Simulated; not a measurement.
# BaMgF4: the cell at several levels of theory, part 3 of 3

The system is BaMgF4 built on the fluorite host prototype, a generated structure that needn't be the ground state.

Plane waves.

## Step 4: Relaxation with PBEsol

It starts from the cell of step 2.

The input, input.yaml:

```yaml
crystal:
  lattice:
    - [2.075316422, 1.1981844933, 6.1628865428]
    - [-2.075316422, 1.1981844933, 6.1628865428]
    - [0.0, -2.3963689914, 6.1628865418]
  atoms:
    - { symbol: Ba, position: [0.0, 0.0, 0.0] }
    - { symbol: F, position: [0.1404949021, 0.1404949021, 0.1404949021] }
    - { symbol: F, position: [0.3924785376, 0.3924785376, 0.3924785376] }
    - { symbol: Mg, position: [0.5, 0.5, 0.5] }
    - { symbol: F, position: [0.6075214624, 0.6075214624, 0.6075214624] }
    - { symbol: F, position: [0.8595050979, 0.8595050979, 0.8595050979] }
kpoints:
  mp_grid: { grid: [6, 6, 6] }
hamiltonian:
  xc: pbesol
scf:
  occupations: { method: fermi_dirac, width: 0.02 }
relax:
  f_tol: 0.005
  cell: {}
```

The run is started by

```sh
dft run input.yaml --threads 4 --pin off --max-ram 6451MiB --backend cpu --events-out ev --progress --plain --runs-dir out
```

The program printed:

```text
Warning: RAYON_NUM_THREADS=4 ignored (pool sized by the plan → 4); use --threads N
basis.fft_grid_basis auto: the FFT boxes are laid along the combinations [[1, 0, -1], [0, 1, -1], [0, 0, 1]] of the cell's own vectors, 4.151, 4.151 and 6.612 Å long. The dense box has 30×30×45 points. Along the cell's own vectors, as sized, it would have 45×45×45, 2.25 times as many. Of the 12 symmetry operations that the crystal satisfies within crystal.symmetry.tolerance (time reversal apart; of a slab, those that keep its plane) the dense box along the cell's own vectors carries 12, and the one as laid loses 8 of those. basis.fft_grid_basis: typed keeps the cell's own vectors: state it where this run's energies or levels are differenced outside the engine with another run's, or held beside a run that keeps those vectors.
Engine: dft, aarch64-unknown-linux-gnu
Pseudopotentials: kind: paw
Pseudopotential: Ba, paw, valence charge 10, recommended cutoff 420 eV (normal), Ba.paw
Pseudopotential: F, paw, valence charge 7, recommended cutoff 420 eV (normal), F.paw
Pseudopotential: Mg, paw, valence charge 10, recommended cutoff 420 eV (normal), Mg.paw
Functional definition: PBEsol
  exchange = pbesol_x
  correlation = pbesol_c
Crystal: 6 atoms, lattice volume = 91.948 Å³
Basis set: ecut = 420 eV, 1767 PW (Γ), FFT grids on a1−a3, a2−a3, a3, exchange–correlation on 60×60×90 points (8 copies of the dense FFT grid, shifted against one another)
Bands: 30, of which v1, the nominal top of the filled ones, is band 24 counted from 1 (23 counted from 0)
Symmetry: 12 space group operations
Space group: R-3m (ITA 166), of the structure as read, at distance tolerance 4.5e-5 Å
k-points: 32 of 216
Non-local potential: Ba, projectors of the file, l = 0: 3, l = 1: 2, l = 2: 2, l = 3: 2
Non-local potential: F, projectors of the file, l = 0: 2, l = 1: 2, l = 2: 1
Non-local potential: Mg, projectors of the file, l = 0: 3, l = 1: 2, l = 2: 1
PAW form: soft (Blöchl's): semilocal exchange-correlation on the pseudo side does not see the compensation charge
PAW frozen core: Ba, regenerated for the run's functional, and the local potential with it (the file was generated under x = pbe(κ = 0.804, μ = 0.2195149727645171), c = pbe(β = 0.06672455060314922))
PAW frozen core: F, regenerated for the run's functional, and the local potential with it (the file was generated under x = pbe(κ = 0.804, μ = 0.2195149727645171), c = pbe(β = 0.06672455060314922))
PAW frozen core: Mg, regenerated for the run's functional, and the local potential with it (the file was generated under x = pbe(κ = 0.804, μ = 0.2195149727645171), c = pbe(β = 0.06672455060314922))
PAW one-centre angular grid: Ba, 194 points (default); XC on 64 Gauss nodes
PAW one-centre angular grid: F, 110 points (default); XC on 64 Gauss nodes
PAW one-centre angular grid: Mg, 110 points (default); XC on 64 Gauss nodes
Initial density: superposition of atomic densities (neutral atoms: chi_scale 0, normalization atom), corrected by the library's trained network
Initial wavefunctions: pseudopotential atomic-orbital guess
Functional: x = pbesol(κ = 0.804, μ = 0.12345679012345678), c = pbesol(β = 0.046)
SCF iter   1: F=—  HF=-10986.285698 eV  |F-HF|=—  |Δ(HF+E_count)|=         —  Δρ=1.30e-2  dr2=9.99e-2  ethr=1.77e-3  ⟨swp⟩=10.5  Hψ=5729  notcnv=0  defer=1
preconditioner: auto → Resta (q_TF=auto, 2.448 Å⁻¹)  ε∞=3.3  [insulator: Δε(μ)=4.973 eV  Ē_g=16.160 eV  σ=0.020 eV  W_gap=1.00  n_scr=28 (ndim 8)  ℏωp=24.5 eV  f_vac=0.103  D(μ)=0.00/eV (n_scr^D=0)  ε∞_Penn≈3.3]
SCF iter   2: F=—  HF=-10986.254710 eV  |F-HF|=—  |Δ(HF+E_count)|=   3.10e-2  Δρ=2.28e-3  dr2=2.20e-3  ethr=2.08e-4  ⟨swp⟩=2.3  Hψ=1967  notcnv=0  defer=48
SCF iter   3: F=—  HF=-10986.254381 eV  |F-HF|=—  |Δ(HF+E_count)|=   3.29e-4  Δρ=8.02e-4  dr2=7.52e-4  ethr=4.59e-6  ⟨swp⟩=2.0  Hψ=1795  notcnv=0  defer=48
SCF iter   4: F=—  HF=-10986.254371 eV  |F-HF|=—  |Δ(HF+E_count)|=   9.48e-6  Δρ=4.82e-4  dr2=1.31e-4  ethr=1.57e-6  ⟨swp⟩=2.0  Hψ=1448  notcnv=0  defer=48
SCF iter   5: F=—  HF=-10986.254345 eV  |F-HF|=—  |Δ(HF+E_count)|=   2.64e-5  Δρ=1.10e-4  dr2=9.51e-6  ethr=2.72e-7  ⟨swp⟩=2.0  Hψ=1526  notcnv=0  defer=48
SCF iter   6: F=—  HF=-10986.254406 eV  |F-HF|=—  |Δ(HF+E_count)|=   6.06e-5  Δρ=3.58e-5  dr2=1.26e-6  ethr=1.98e-8  ⟨swp⟩=2.0  Hψ=1558  notcnv=0  defer=48
SCF iter   7: F=-10986.254406 eV  HF=-10986.254406 eV  |F-HF|=9.58e-8  |Δ(HF+E_count)|=   7.21e-7  Δρ=6.53e-6  dr2=5.08e-8  ethr=2.08e-10  ⟨swp⟩=4.6  Hψ=4220  notcnv=0
SCF 1 converged in 7 iterations: F = -10986.254406 eV  dr2 = 5.08e-8
relax step   1: F+E_penalty+E_count = -10986.25440645 eV  Δ(F+E_penalty+E_count) = +0.000e0 eV  max|allowed force component| = 7.931e-2 eV/Å  Δτ_max = 0.0000 Å  P = -3.156 GPa  Ω = 91.948 Å³  (7 SCF iters, dr2 threshold 1.00e-7 eV, accepted)
Crystal: 6 atoms, lattice volume = 86.083 Å³
Basis set: ecut = 420 eV, 1687 PW (Γ), FFT grids on a1−a3, a2−a3, a3, exchange–correlation on 60×60×90 points (8 copies of the dense FFT grid, shifted against one another)
Initial density: handed on by an earlier stage of this run
Initial wavefunctions: those handed on with the density
iter 1 solved again at ethr=1.23e-4 eV; its pass at ethr=3.10e-3 eV (dr2=5.88e-2 eV) is discarded
SCF iter   1: F=—  HF=-10986.284831 eV  |F-HF|=—  |Δ(HF+E_count)|=         —  Δρ=7.52e-3  dr2=5.91e-2  ethr=1.23e-4  ⟨swp⟩=2.2  Hψ=6043  notcnv=0
preconditioner: auto → Resta (q_TF=auto, 2.475 Å⁻¹)  ε∞=3.3  [insulator: Δε(μ)=5.354 eV  Ē_g=16.684 eV  σ=0.020 eV  W_gap=1.00  n_scr=22 (ndim 8)  ℏωp=25.3 eV  f_vac=0.085  D(μ)=0.00/eV (n_scr^D=0)  ε∞_Penn≈3.3]
SCF iter   2: F=—  HF=-10986.268594 eV  |F-HF|=—  |Δ(HF+E_count)|=   1.62e-2  Δρ=4.12e-3  dr2=1.59e-2  ethr=1.23e-4  ⟨swp⟩=3.3  Hψ=1530  notcnv=0
SCF iter   3: F=—  HF=-10986.263937 eV  |F-HF|=—  |Δ(HF+E_count)|=   4.66e-3  Δρ=1.67e-3  dr2=3.78e-3  ethr=3.31e-5  ⟨swp⟩=3.5  Hψ=1840  notcnv=0
SCF iter   4: F=—  HF=-10986.263031 eV  |F-HF|=—  |Δ(HF+E_count)|=   9.05e-4  Δρ=5.99e-4  dr2=2.52e-4  ethr=7.88e-6  ⟨swp⟩=3.1  Hψ=1796  notcnv=0
SCF iter   5: F=—  HF=-10986.263084 eV  |F-HF|=—  |Δ(HF+E_count)|=   5.30e-5  Δρ=3.55e-4  dr2=7.62e-5  ethr=5.25e-7  ⟨swp⟩=2.0  Hψ=1937  notcnv=0  defer=22
SCF iter   6: F=—  HF=-10986.263086 eV  |F-HF|=—  |Δ(HF+E_count)|=   1.17e-6  Δρ=9.02e-5  dr2=4.74e-6  ethr=1.59e-7  ⟨swp⟩=2.0  Hψ=1492  notcnv=0  defer=22
SCF iter   7: F=-10986.263094 eV  HF=-10986.263093 eV  |F-HF|=6.32e-7  |Δ(HF+E_count)|=   7.32e-6  Δρ=1.59e-5  dr2=2.44e-7  ethr=1.25e-9  ⟨swp⟩=4.6  Hψ=4204  notcnv=0
SCF 2 converged in 7 iterations: F = -10986.263094 eV  dr2 = 2.44e-7
relax step   2: F+E_penalty+E_count = -10986.26309352 eV  Δ(F+E_penalty+E_count) = -8.687e-3 eV  max|allowed force component| = 3.914e-1 eV/Å  Δτ_max = 0.0558 Å  P = +2.644 GPa  Ω = 86.083 Å³  energy of the carried Pulay correction = +2.093e-2 eV  (7 SCF iters, dr2 threshold 6.00e-7 eV, rejected (line search))
Crystal: 6 atoms, lattice volume = 88.540 Å³
Basis set: ecut = 420 eV, 1707 PW (Γ), FFT grids on a1−a3, a2−a3, a3, exchange–correlation on 60×60×90 points (8 copies of the dense FFT grid, shifted against one another)
iter 1 solved again at ethr=3.90e-5 eV; its pass at ethr=3.10e-3 eV (dr2=1.87e-2 eV) is discarded
SCF iter   1: F=—  HF=-10986.312054 eV  |F-HF|=—  |Δ(HF+E_count)|=         —  Δρ=5.21e-3  dr2=1.89e-2  ethr=3.90e-5  ⟨swp⟩=2.7  Hψ=6027  notcnv=0
preconditioner: auto → Resta (q_TF=auto, 2.464 Å⁻¹)  ε∞=3.3  [insulator: Δε(μ)=5.523 eV  Ē_g=16.618 eV  σ=0.020 eV  W_gap=1.00  n_scr=22 (ndim 8)  ℏωp=25.0 eV  f_vac=0.098  D(μ)=0.00/eV (n_scr^D=0)  ε∞_Penn≈3.3]
SCF iter   2: F=—  HF=-10986.307109 eV  |F-HF|=—  |Δ(HF+E_count)|=   4.95e-3  Δρ=2.78e-3  dr2=5.41e-3  ethr=3.90e-5  ⟨swp⟩=3.7  Hψ=1637  notcnv=0
SCF iter   3: F=—  HF=-10986.305539 eV  |F-HF|=—  |Δ(HF+E_count)|=   1.57e-3  Δρ=1.18e-3  dr2=1.23e-3  ethr=1.13e-5  ⟨swp⟩=3.1  Hψ=1727  notcnv=0
SCF iter   4: F=—  HF=-10986.305231 eV  |F-HF|=—  |Δ(HF+E_count)|=   3.08e-4  Δρ=3.32e-4  dr2=9.67e-5  ethr=2.56e-6  ⟨swp⟩=2.3  Hψ=1724  notcnv=0
SCF iter   5: F=—  HF=-10986.305284 eV  |F-HF|=—  |Δ(HF+E_count)|=   5.35e-5  Δρ=1.42e-4  dr2=1.30e-5  ethr=2.01e-7  ⟨swp⟩=2.0  Hψ=1564  notcnv=0
SCF iter   6: F=—  HF=-10986.305283 eV  |F-HF|=—  |Δ(HF+E_count)|=   9.42e-7  Δρ=5.83e-5  dr2=1.75e-6  ethr=2.71e-8  ⟨swp⟩=2.0  Hψ=1568  notcnv=0
SCF iter   7: F=—  HF=-10986.305284 eV  |F-HF|=—  |Δ(HF+E_count)|=   6.77e-7  Δρ=1.21e-5  dr2=1.14e-7  ethr=3.64e-9  ⟨swp⟩=2.0  Hψ=1553  notcnv=0
SCF iter   8: F=—  HF=-10986.305284 eV  |F-HF|=—  |Δ(HF+E_count)|=   2.19e-7  Δρ=2.45e-6  dr2=6.59e-9  ethr=2.38e-10  ⟨swp⟩=2.0  Hψ=1728  notcnv=0
SCF iter   9: F=—  HF=-10986.305284 eV  |F-HF|=—  |Δ(HF+E_count)|=   1.84e-8  Δρ=6.62e-7  dr2=5.04e-10  ethr=1.37e-11  ⟨swp⟩=2.0  Hψ=1728  notcnv=0
SCF iter  10: F=-10986.305284 eV  HF=-10986.305284 eV  |F-HF|=4.37e-11  |Δ(HF+E_count)|=   1.15e-9  Δρ=1.45e-7  dr2=2.12e-11  ethr=1.00e-12  ⟨swp⟩=5.4  Hψ=4016  notcnv=0
SCF 3 converged in 10 iterations: F = -10986.305284 eV  dr2 = 2.12e-11
relax step   3: F+E_penalty+E_count = -10986.30528426 eV  Δ(F+E_penalty+E_count) = -5.088e-2 eV  max|allowed force component| = 1.727e-2 eV/Å  Δτ_max = 0.0073 Å  P = -0.352 GPa  Ω = 88.540 Å³  energy of the carried Pulay correction = +1.200e-2 eV  (10 SCF iters, accepted)
[... 9 lines left out ...]
relax step   4: F+E_penalty+E_count = -10986.30785265 eV  Δ(F+E_penalty+E_count) = -2.568e-3 eV  max|allowed force component| = 1.282e-2 eV/Å  Δτ_max = 0.0032 Å  P = +0.048 GPa  Ω = 88.038 Å³  energy of the carried Pulay correction = +1.380e-2 eV  (5 SCF iters, dr2 threshold 5.03e-7 eV, accepted)
[... 7 lines left out ...]
relax step   5: F+E_penalty+E_count = -10986.30785226 eV  Δ(F+E_penalty+E_count) = +3.981e-7 eV  max|allowed force component| = 5.348e-3 eV/Å  Δτ_max = 0.0006 Å  P = +0.025 GPa  Ω = 88.049 Å³  energy of the carried Pulay correction = +1.376e-2 eV  (3 SCF iters, dr2 threshold 5.91e-8 eV, accepted)
[... 8 lines left out ...]
relax step   6: F+E_penalty+E_count = -10986.30782347 eV  Δ(F+E_penalty+E_count) = +2.879e-5 eV  max|allowed force component| = 3.310e-4 eV/Å  Δτ_max = 0.0005 Å  P = +0.000 GPa  Ω = 88.061 Å³  energy of the carried Pulay correction = +1.372e-2 eV  (4 SCF iters, dr2 threshold 1.60e-8 eV, accepted)
[... 9 lines left out ...]
relax step   7: F+E_penalty+E_count = -10986.29732971 eV  Δ(F+E_penalty+E_count) = +1.049e-2 eV  max|allowed force component| = 4.397e-4 eV/Å  Δτ_max = 0.0000 Å  P = -0.260 GPa  Ω = 88.061 Å³  stress off target by 2.74e-1 GPa  SCF on the basis re-selected at this cell (its energy is not comparable with the rows above)  (6 SCF iters)
[... 10 lines left out ...]
relax step   8: F+E_penalty+E_count = -10986.29866475 eV  Δ(F+E_penalty+E_count) = -1.335e-3 eV  max|allowed force component| = 2.514e-4 eV/Å  Δτ_max = 0.0005 Å  P = -0.008 GPa  Ω = 87.767 Å³  energy of the carried Pulay correction = +1.077e-3 eV  (5 SCF iters, dr2 threshold 1.88e-7 eV, accepted)
iter 1 solved again at ethr=1.44e-6 eV; its pass at ethr=3.10e-3 eV (dr2=6.89e-4 eV) is discarded
SCF iter   1: F=—  HF=-10986.297540 eV  |F-HF|=—  |Δ(HF+E_count)|=         —  Δρ=3.75e-5  dr2=2.47e-7  ethr=1.44e-6  ⟨swp⟩=3.3  Hψ=7991  notcnv=0
eigensolver tolerance schedule: the retry pair's looser diagonalisation over-reported the residual by 2790.66 of it (diagonalisation noise at an unbounded share of the residual, at the tolerance the schedule requests for it); recorded, not acted on — ethr = c·dr2/N_el stays at c = 1.0e-1
preconditioner: auto → Resta (q_TF=auto, 2.467 Å⁻¹)  ε∞=3.3  [insulator: Δε(μ)=5.436 eV  Ē_g=16.589 eV  σ=0.020 eV  W_gap=1.00  n_scr=22 (ndim 8)  ℏωp=25.1 eV  f_vac=0.096  D(μ)=0.00/eV (n_scr^D=0)  ε∞_Penn≈3.3]
SCF iter   2: F=—  HF=-10986.297587 eV  |F-HF|=—  |Δ(HF+E_count)|=   4.72e-5  Δρ=1.78e-5  dr2=6.34e-8  ethr=5.14e-10  ⟨swp⟩=3.0  Hψ=2104  notcnv=0
SCF iter   3: F=—  HF=-10986.297587 eV  |F-HF|=—  |Δ(HF+E_count)|=   4.52e-8  Δρ=7.85e-6  dr2=1.51e-8  ethr=1.32e-10  ⟨swp⟩=2.4  Hψ=1582  notcnv=0
SCF iter   4: F=—  HF=-10986.297587 eV  |F-HF|=—  |Δ(HF+E_count)|=   2.13e-8  Δρ=1.70e-6  dr2=1.61e-9  ethr=3.14e-11  ⟨swp⟩=2.2  Hψ=1633  notcnv=0
SCF iter   5: F=—  HF=-10986.297587 eV  |F-HF|=—  |Δ(HF+E_count)|=  9.53e-10  Δρ=6.19e-7  dr2=4.05e-10  ethr=3.35e-12  ⟨swp⟩=2.1  Hψ=1561  notcnv=0
SCF iter   6: F=—  HF=-10986.297587 eV  |F-HF|=—  |Δ(HF+E_count)|=   1.07e-9  Δρ=4.58e-7  dr2=1.04e-10  ethr=1.00e-12  ⟨swp⟩=2.0  Hψ=1728  notcnv=0
SCF iter   7: F=-10986.297587 eV  HF=-10986.297587 eV  |F-HF|=7.28e-12  |Δ(HF+E_count)|=  4.00e-11  Δρ=1.28e-7  dr2=8.29e-12  ethr=1.00e-12  ⟨swp⟩=4.2  Hψ=3398  notcnv=0
SCF 9 converged in 7 iterations: F = -10986.297587 eV  dr2 = 8.29e-12
relax step   9: F+E_penalty+E_count = -10986.29758701 eV  Δ(F+E_penalty+E_count) = +1.078e-3 eV  max|allowed force component| = 2.131e-4 eV/Å  Δτ_max = 0.0000 Å  P = -0.023 GPa  Ω = 87.767 Å³  stress off target by 2.72e-2 GPa  SCF on the basis re-selected at this cell (its energy is not comparable with the rows above)  (7 SCF iters)
basis re-selected at this cell: Δ(F+E_penalty+E_count) = +1.078e-3 eV, ΔP = -0.014 GPa vs the last step (what re-selecting the basis moved, of the pressure what is left beyond the Pulay correction that the steps carried, after the strain that the cell walked since its last selection, with what the two solves' SCF thresholds leave and, on support functions, any second-order correction that the steps lacked; it is no measure of the basis error at this ecutwfc). This SCF's stress stands 2.72e-2 GPa from its target on what of the cell is left free (relax.cell.stress_tol is 5.00e-2 GPa) and its largest allowed force component is 2.13e-4 eV/Å (relax.f_tol is 5.00e-3 eV/Å): within both
SCF converged after 7 iterations
Free energy (F): -10986.297587 eV
Harris-Foulkes:  -10986.297587 eV  (|F-HF|=7.28e-12)
Internal energy: -10986.297587 eV  (E = F + TS)
E sigma→0 (E₀):  -10986.297587 eV
Fermi energy:    7.170340 eV
--- Per-component energies (eV) ---
  E_band       = -479.540484
  E_kinetic    = 1074.792379
  E_local      = -4277.135036  (includes V_loc(G=0)·N_el)
  E_nonlocal   = 449.123407
  E_hartree    = 1592.501336
  E_xc         = -513.379824
  E_vxc        = -582.745329  (∫ρ·V_xc dr)
  E_paw        = -6197.118739  (= ΣΔE_a)
  E_vpaw       = -328.586640  (= ΣTr[D̂ρ^β])
  E_aug_tail   = 0.008186  (compensation charges beyond the density's cutoff)
  E_ewald      = -3115.469362
  E_core_change = 0.380066  (= ΣΔE_core)
  E_smearing   = -0.000000  (= −TS)
  E_closure    = -0.000000  (closes the sum)
  Σ components = -10986.297587   (vs F -10986.297587, Δ=0.00e0)
--- Forces (eV/Å), atoms counted from 1 ---
  atom   1  Ba    -0.00000000     0.00000000     0.00000000
  atom   2  F      0.00000000     0.00000000    -0.00015883
  atom   3  F      0.00000000    -0.00000000     0.00021306
  atom   4  Mg    -0.00000000     0.00000000    -0.00000000
  atom   5  F      0.00000000     0.00000000    -0.00021306
  atom   6  F      0.00000000    -0.00000000     0.00015883
  max |Σ_I F_I| component: 2.71e-20 eV/Å
--- Stress (GPa, compression-positive) ---
       -0.027183       0.000000       0.000000
        0.000000      -0.027183      -0.000000
        0.000000      -0.000000      -0.013305
  P = ⅓ Tr σ = -0.0226 GPa (-0.226 kbar)
--- Relaxed structure (7 steps of the walk, 6 accepted, 2 SCFs on fresh bases) ---
  F+E_penalty+E_count = -10986.29758701 eV   max|allowed force component| = 2.131e-4 eV/Å   (the final SCF, on the basis selected at the relaxed cell)
  cell:  # Å, volume = 87.7671 Å³
    - [2.0350415068928327, 1.1749317601715126, 6.117789653290399]
    - [-2.0350415068928327, 1.1749317601715126, 6.117789653290399]
    - [4.082802918791701e-34, -2.3498635252784044, 6.117789652342552]
  atoms:
    - { symbol: Ba, position: [6.108486427863438e-21, 6.108486427863371e-21, 6.1084864111849345e-21] }
    - { symbol: F, position: [0.14028561589516889, 0.14028561589516889, 0.1402856158951689] }
    - { symbol: F, position: [0.39224517270847215, 0.39224517270847215, 0.3922451727084722] }
    - { symbol: Mg, position: [0.49999999999999983, 0.49999999999999983, 0.49999999999999994] }
    - { symbol: F, position: [0.6077548272915277, 0.6077548272915277, 0.6077548272915277] }
    - { symbol: F, position: [0.8597143841048309, 0.8597143841048309, 0.8597143841048311] }
```

It took 12 s on 4 threads of Arm Neoverse V2, shared host; peak memory 0.43 GiB.

The steps:

```csv
step,energy change (meV/atom),largest force (eV/Å),pressure (GPa),volume (Å³/atom)
1,0.0,0.0793,-3.16,15.325
2*,-1.4,0.3914,2.64,14.347
3,-8.5,0.0173,-0.35,14.757
4,-8.9,0.0128,0.05,14.673
5,-8.9,0.0053,0.02,14.675
6,-8.9,0.0003,0.00,14.677
7,-7.2,0.0004,-0.26,14.677
8,-7.4,0.0003,-0.01,14.628
9,-7.2,0.0002,-0.02,14.628
```

A star marks a trial step that the optimiser took back.

Steps 7, 9 solve the same cell on a plane-wave basis chosen anew, so the energy can jump there without a move.

The table lists every geometry solved, with passes on a fresh basis, whose energies don't compare exactly with the rows above.

```
                       before   after   change
                a (Å)   4.151   4.070  -1.94 %
                c (Å)  18.489  18.353  -0.73 %
     volume (Å³/atom)  15.325  14.628  -4.55 %
shortest distance (Å)   1.988   1.978  -0.52 %
          space group    R-3m    R-3m     same
```

## Step 5: All levels compared

This closing draws on all 3 parts.

| level | a (Å) | c (Å) | volume (Å³/atom) | space group | SCF geometries |
| --- | --- | --- | --- | --- | --- |
| PBE | 4.151 | 18.489 | 15.325 | R-3m | 13 |
| r2SCAN | 4.089 | 18.383 | 14.789 | R-3m | 5 |
| PBEsol | 4.070 | 18.353 | 14.628 | R-3m | 9 |

What this shows: The first relaxation changed the volume by +7.8 % from the start. The volume runs from PBEsol (least) to PBE (most), a spread of 4.8 %, or 1.6 % in length if all axes shared it alike. The meshes differ: PBE 8×8×8, r2SCAN 6×6×6, PBEsol 6×6×6.
